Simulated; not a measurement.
Crystal: TiTe.

```
CELL_PARAMETERS angstrom
3.63109 0.00000 0.00000
0.00000 3.63109 0.00000
0.00000 0.00000 3.63109
ATOMIC_POSITIONS crystal
Ti 0.00000 0.00000 0.00000
Te 0.50000 0.50000 0.50000
```

The cell comes from a database or a generator and needn't be the stable form of this composition.

```yaml
Program: an electronic-structure code
Task: relaxation of cell and atoms
Functional: HSE03
Potentials_or_basis: built-in PAW
Cutoff: "420 eV (not typed: the program's choice for these potentials)"
k_mesh: 4 × 4 × 4
Occupations: fermi-dirac, width 0.05 eV
Spin: no spin polarisation
```

At the start: volume 23.94 Å³/atom.

Problem. How do energy, volume and symmetry change on relaxing?

Solution. It ends after 6 steps and the volume is 19.63 Å³/atom (-18.0 %); space group Pm-3m (No. 221, to 0.05 Å).

Step by step:
```csv
step,energy change (eV),largest force (eV/Å),volume (Å³)
1,0.0000,0.0000,47.88
2,-0.3978,0.0000,41.21
3,-0.4205,0.0000,38.36
4,-0.4272,0.0000,39.34
5,-0.4273,0.0000,39.26
6,-0.4252,0.0000,39.26
```

Final structure:
```
Ti Te
1.0
     3.39872    0.00000    0.00000
     0.00000    3.39872    0.00000
     0.00000    0.00000    3.39872
Ti Te
1 1
Direct
  0.00000 0.00000 0.00000
  0.50000 0.50000 0.50000
```

Caveat: the k mesh is coarse (spacing up to 0.43 Å⁻¹), so the values aren't converged, least of all with exact exchange; the volume moved by over 15 %; the plane-wave basis is chosen anew once the cell has moved, so the energies of steps on either side of that aren't comparable; the PAW data sets come from PBE, with cores solved anew for the run's functional, which leaves a small shift of forces and pressure.

Time and hardware: a run of the HSE03 cell relaxation behind this (2 atoms in its input) took 57 s on 2 threads of Arm Neoverse V1, with a peak memory of 0.82 GiB. The command was `dft run input.yaml --threads 2 --pin off --max-ram 5632MiB --backend cpu --events-out ev --progress --plain --runs-dir out`. The host was shared, so the time is rough. The program was a development build.
